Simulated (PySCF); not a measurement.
**C₆H₄F₃P: runs on many settings**

Aim: see how C₆H₄F₃P (`C#CP(C#CC)C(F)(F)F`) answers to the choice of functional, basis, grid and SCF options.

The runs use PySCF 2.14.0, with density-fitted response routines of our own; the level of theory stands in each step. All values are computed, except where a source is named. Atoms are numbered from 0 throughout.

### 1 The starting structure

14 atoms, charge 0, multiplicity 1; geometry from: GFN2-xTB.

Bonds of the start (Å): C0–C1 1.20, C1–P2 1.77, P2–C3 1.76, C3–C4 1.21, C4–C5 1.44, P2–C6 1.90, C6–F7 1.34, C6–F8 1.34, C6–F9 1.34, C0–H10 1.05, C5–H11 1.09, C5–H12 1.09, C5–H13 1.09.

### 2 J couplings: B97-2/3-21G in methanol

The job: settings as JSON, then the geometry in Å.

```
{"job": {"kind": "j", "xc": "B97-2", "basis": "3-21G", "solvent": "methanol", "scf": {"level_shift": 0.3}}, "charge": 0, "multiplicity": 1}
C     -1.499175     2.844997    -0.000427
C     -1.288689     1.821040     0.592584
P     -1.026444     0.394951     1.601900
C      0.510561    -0.125781     0.921313
C      1.597353    -0.515938     0.575100
C      2.877962    -0.975374     0.102214
C     -2.066140    -0.738299     0.479239
F     -1.749763    -0.672129    -0.821441
F     -3.372765    -0.444698     0.575841
F     -1.927240    -2.023307     0.845412
H     -1.674650     3.719549    -0.556599
H      2.861577    -2.059787    -0.003002
H      3.100030    -0.528421    -0.866306
H      3.656705    -0.697275     0.812030
```

With the program's defaults for keys left out, this is: B97-2/3-21G indirect spin-spin coupling, non-relativistic, IEF-PCM methanol.

Command:

```console
$ OMP_NUM_THREADS=1 python probes_run.py task.json out
```

This one command runs all jobs of the session in turn.

Output:

```text
final grid: 135480 points
cycle   1  E = -866.7476678675  dE =  1.337e+00  |g| = 1.032e+00  |ddm| = 4.518e+00
cycle   2  E = -866.8573618040  dE = -1.097e-01  |g| = 9.480e-01  |ddm| = 2.077e+00
cycle   3  E = -866.9884625660  dE = -1.311e-01  |g| = 2.223e-01  |ddm| = 4.413e-01
cycle   4  E = -866.9993618076  dE = -1.090e-02  |g| = 4.351e-02  |ddm| = 1.935e-01
cycle   5  E = -866.9997994764  dE = -4.377e-04  |g| = 7.496e-03  |ddm| = 5.519e-02
cycle   6  E = -866.9998230187  dE = -2.354e-05  |g| = 3.918e-03  |ddm| = 1.971e-02
cycle   7  E = -866.9998287894  dE = -5.771e-06  |g| = 1.042e-03  |ddm| = 7.279e-03
cycle   8  E = -866.9998296062  dE = -8.168e-07  |g| = 4.337e-04  |ddm| = 3.137e-03
cycle   9  E = -866.9998297856  dE = -1.794e-07  |g| = 2.243e-04  |ddm| = 1.475e-03
cycle  10  E = -866.9998298292  dE = -4.363e-08  |g| = 1.080e-04  |ddm| = 7.632e-04
cycle  11  E = -866.9998298404  dE = -1.115e-08  |g| = 5.225e-05  |ddm| = 3.743e-04
cycle  12  E = -866.9998298432  dE = -2.805e-09  |g| = 2.664e-05  |ddm| = 1.791e-04
cycle  13  E = -866.9998298439  dE = -7.374e-10  |g| = 1.275e-05  |ddm| = 9.026e-05
level shift removed, Fock matrix diagonalised once more
converged SCF energy = -866.9998298439

Indirect spin-spin couplings (Hz)
  i      j    bonds     total        FC       PSO       DSO        SD
  0 C    2 P    2      1.927     5.110    -2.958    -0.128    -0.097
  0 C    7 F    4      0.387     0.144     0.048     0.007     0.188
  0 C    8 F    4      0.394     0.243     0.048    -0.040     0.143
  0 C    9 F    4      2.048     2.269    -0.176    -0.304     0.259
  0 C   10 H    1    162.894   163.438    -1.141     0.597         -
  0 C   12 H    6      0.193     0.248    -0.018    -0.038         -
  1 C    2 P    1    -15.592   -13.103    -4.547     0.319     1.739
  1 C    7 F    3      0.901     0.966    -0.311     0.302    -0.057
  1 C    8 F    3     -2.586    -2.673    -0.126     0.196     0.016
  1 C    9 F    3      6.928     7.170     0.249    -0.258    -0.233
  1 C   10 H    2     20.302    17.766     3.606    -1.069         -
  1 C   11 H    5      2.263     2.350     0.051    -0.138         -
  1 C   12 H    5      3.534     3.541     0.001    -0.009         -
  1 C   13 H    5      0.407     0.464     0.033    -0.090         -
  2 P    3 C    1     -9.346    -6.749    -4.649     0.328     1.725
  2 P    4 C    2      2.767     5.792    -2.775    -0.100    -0.149
  2 P    5 C    3     -0.618    -0.573    -0.092    -0.066     0.112
  2 P    6 C    1     13.480    10.987    -2.666     0.464     4.695
  2 P    7 F    2      4.516     1.388   -16.532     0.113    19.547
  2 P    8 F    2     76.562    78.763   -11.293     0.176     8.916
  2 P    9 F    2     79.235    81.008   -10.673     0.185     8.715
  2 P   10 H    3     -1.180    -0.187    -0.602    -0.542     0.151
  2 P   11 H    4     -1.137    -0.841    -0.134    -0.228     0.066
  2 P   12 H    4      3.740     3.926    -0.067    -0.245     0.127
  2 P   13 H    4      1.606     1.819    -0.065    -0.208     0.060
  3 C    7 F    3      0.766     0.923    -0.415     0.314    -0.055
  3 C    8 F    3      6.846     7.056     0.212    -0.253    -0.168
  3 C    9 F    3     -2.598    -2.604    -0.198     0.202     0.001
  3 C   10 H    4     -2.241    -2.104     0.036    -0.174         -
  3 C   11 H    3      5.828     5.828     0.308    -0.308         -
  3 C   12 H    3      5.751     5.754     0.294    -0.298         -
  3 C   13 H    3      6.238     6.233     0.330    -0.325         -
  4 C    7 F    4      0.454     0.166     0.031     0.053     0.204
  4 C    8 F    4      1.989     2.234    -0.216    -0.273     0.244
  4 C    9 F    4      0.456     0.244     0.055     0.004     0.153
  4 C   10 H    5     -0.211    -0.051     0.000    -0.160         -
  4 C   11 H    2     -9.379    -9.227    -0.035    -0.118         -
  4 C   12 H    2     -9.506    -9.323    -0.056    -0.127         -
  4 C   13 H    2     -9.373    -9.186    -0.058    -0.129         -
  5 C    8 F    5     -0.268    -0.163     0.092    -0.190    -0.006
  5 C   11 H    1    102.503   100.687     1.151     0.665         -
  5 C   12 H    1    102.861   101.054     1.143     0.663         -
  5 C   13 H    1    102.977   101.172     1.148     0.657         -
  6 C    7 F    1   -329.617  -307.362   -27.583     1.778     3.551
  6 C    8 F    1   -310.775  -291.701   -25.303     1.742     4.487
  6 C    9 F    1   -309.293  -290.418   -25.166     1.744     4.547
  6 C   10 H    4     -2.298    -2.179     0.022    -0.141         -
  6 C   11 H    5      2.567     2.576    -0.004    -0.005         -
  6 C   12 H    5      0.458     0.493     0.017    -0.053         -
  6 C   13 H    5      3.672     3.749     0.044    -0.122         -
  7 F    8 F    2     59.412    38.510   -25.008     0.414    45.497
  7 F    9 F    2     61.371    39.509   -24.425     0.426    45.861
  7 F   10 H    5     -0.488    -0.208     0.018    -0.356     0.058
  7 F   11 H    6      0.165     0.176    -0.101     0.070     0.020
  8 F    9 F    2    100.980    45.091     4.713     0.338    50.837
  8 F   10 H    5     -0.472    -0.133     0.117    -0.464     0.007
  8 F   11 H    6      0.717     1.055     0.322    -0.629    -0.032
  8 F   12 H    6     -0.368    -0.033     0.341    -0.657    -0.020
  8 F   13 H    6      0.355     0.704     0.382    -0.761     0.030
  9 F   10 H    5     -0.989    -0.273     0.356    -1.066    -0.006
  9 F   11 H    6      0.150     0.110    -0.192     0.225     0.007
  9 F   13 H    6     -0.189     0.117     0.141    -0.432    -0.014
 10 H   11 H    7     -0.387     0.038     0.171    -0.595         -
 10 H   13 H    7     -0.300     0.040     0.119    -0.459         -
 11 H   12 H    2    -14.912   -13.525     1.264    -2.650         -
 11 H   13 H    2    -15.021   -13.617     1.278    -2.681         -
 12 H   13 H    2    -14.543   -13.132     1.276    -2.688         -
```

Run time: 58 s. Hardware: 1 thread, shared host.

This basis has no tight s functions, so the Fermi-contact terms are rough.

A choice of the couplings up to four bonds, sorted by the number of bonds, with means over like pairs; isotopes 13C, 19F, 1H, 31P:

```
   pair  bonds  J (Hz)  Fermi contact (Hz)
  C6–F7      1  -316.6              -296.5
 C0–H10      1   162.9               163.4
 C5–H11      1   102.8               101.0
  C1–P2      1   -15.6               -13.1
  P2–C6      1    13.5                11.0
  P2–C3      1    -9.3                -6.7
  F7–F8      2    73.9                41.0
  P2–F7      2    53.4                53.7
 C1–H10      2    20.3                17.8
H11–H12      2   -14.8               -13.4
 C4–H11      2    -9.4                -9.2
  P2–C4      2     2.8                 5.8
  C0–P2      2     1.9                 5.1
 C3–H11      3     5.9                 5.9
  C1–F7      3     1.7                 1.8
  C3–F7      3     1.7                 1.8
 P2–H10      3    -1.2                -0.2
 C6–H10      4    -2.3                -2.2
 C3–H10      4    -2.2                -2.1
 P2–H11      4     1.4                 1.6
```

The spin-dipole term was solved for some atoms only; pairs without it lack that part.

The response was solved for the nuclei of F, H, P alone, so couplings that need other nuclei can be missing.

### 3 TDDFT and polarisability: PW91/6-31G*

The job, as its differences from that of step 2:

```diff
@@ -1,2 +1,2 @@
-{"job": {"kind": "j", "xc": "B97-2", "basis": "3-21G", "solvent": "methanol", "scf": {"level_shift": 0.3}}, "charge": 0, "multiplicity": 1}
+{"job": {"kind": "uv", "xc": "PW91", "basis": "6-31G*", "nstates": 3, "ntriplets": 2, "tda": true, "scf": {"level_shift": 0.2, "conv": 1e-08}}, "charge": 0, "multiplicity": 1}
 C     -1.499175     2.844997    -0.000427
```

Level: TDA PW91/6-31G*, vertical, gas phase, core orbitals frozen in the response.

Output:

```text
final grid: 135480 points
cycle   1  E = -871.3173591824  dE =  1.513e+00  |g| = 1.111e+00  |ddm| = 4.171e+00
cycle   2  E = -871.1216305710  dE =  1.957e-01  |g| = 1.636e+00  |ddm| = 1.822e+00
cycle   3  E = -871.5394399787  dE = -4.178e-01  |g| = 3.185e-01  |ddm| = 7.633e-01
cycle   4  E = -871.5614293091  dE = -2.199e-02  |g| = 7.383e-02  |ddm| = 2.621e-01
cycle   5  E = -871.5624374703  dE = -1.008e-03  |g| = 2.288e-02  |ddm| = 9.097e-02
cycle   6  E = -871.5625707415  dE = -1.333e-04  |g| = 5.983e-03  |ddm| = 2.714e-02
cycle   7  E = -871.5625778914  dE = -7.150e-06  |g| = 2.232e-03  |ddm| = 8.602e-03
cycle   8  E = -871.5625792444  dE = -1.353e-06  |g| = 6.233e-04  |ddm| = 2.767e-03
cycle   9  E = -871.5625794264  dE = -1.820e-07  |g| = 2.106e-04  |ddm| = 1.172e-03
cycle  10  E = -871.5625794582  dE = -3.186e-08  |g| = 1.365e-04  |ddm| = 5.376e-04
cycle  11  E = -871.5625794679  dE = -9.707e-09  |g| = 5.433e-05  |ddm| = 2.793e-04
level shift removed, Fock matrix diagonalised once more
converged SCF energy = -871.5625794679

Static polarisability (au): isotropic 84.536, principal 56.677 79.951 116.981

Singlet excitations
state   eV       nm        f      main configurations
  1   4.7508    261.0   0.02372   H->L 0.91
  2   5.1884    239.0   0.01424   H-1->L 0.83, H-2->L 0.10
  3   5.4577    227.2   0.00172   H->L+1 0.61, H-2->L 0.35

Triplet excitations (Tamm-Dancoff, eV): 4.1210 4.6616
```

Run time: 79 s. Hardware: 1 thread, shared host.

Frontier orbitals and where they lie:

```
orbital     eV                      atoms
 HOMO−3  -7.06   C0 39 %, C1 39 %, C3 6 %
 HOMO−2  -6.83  C3 29 %, C0 22 %, C4 19 %
 HOMO−1  -6.51  C3 33 %, C4 29 %, C0 15 %
   HOMO  -5.94  P2 30 %, C4 22 %, C3 16 %
   LUMO  -1.50  P2 32 %, C0 17 %, C6 15 %
 LUMO+1  -0.69  P2 39 %, C1 18 %, C0 15 %
 LUMO+2  -0.31  C0 22 %, C4 21 %, C1 18 %
```

With each of the 3 states as a Gaussian band of 0.4 eV half-width at 1/e, the curve within the window shown has maxima at 254 nm (ε 1,200) L/(mol cm). Beyond the last state computed it falls off for lack of states. The curve at chosen wavelengths:

nm, ε (L/mol/cm) and a bar:
```
      215        117 
      218        184 ##
      222        302 #####
      225        409 ########
      228        524 ############
      232        679 ################
      235        790 ###################
      238        891 ######################
      242       1009 #########################
      245       1081 ###########################
      248       1138 #############################
      252       1184 ##############################
      255       1192 ##############################
      258       1175 ##############################
      261       1131 ############################
      265       1035 ##########################
      268        941 #######################
      271        835 ####################
      275        685 ################
      278        575 #############
      281        472 ##########
      285        350 #######
      288        274 #####
      291        210 ###
      295        144 #
      298        106
```

Ground-state properties from the same run:

```
           property  computed
  dipole moment (D)      2.60
polarisability (Å³)     12.53
 HOMO–LUMO gap (eV)      4.44
      −ε(HOMO) (eV)      5.94
```

(Continued in part 2 of 2.)
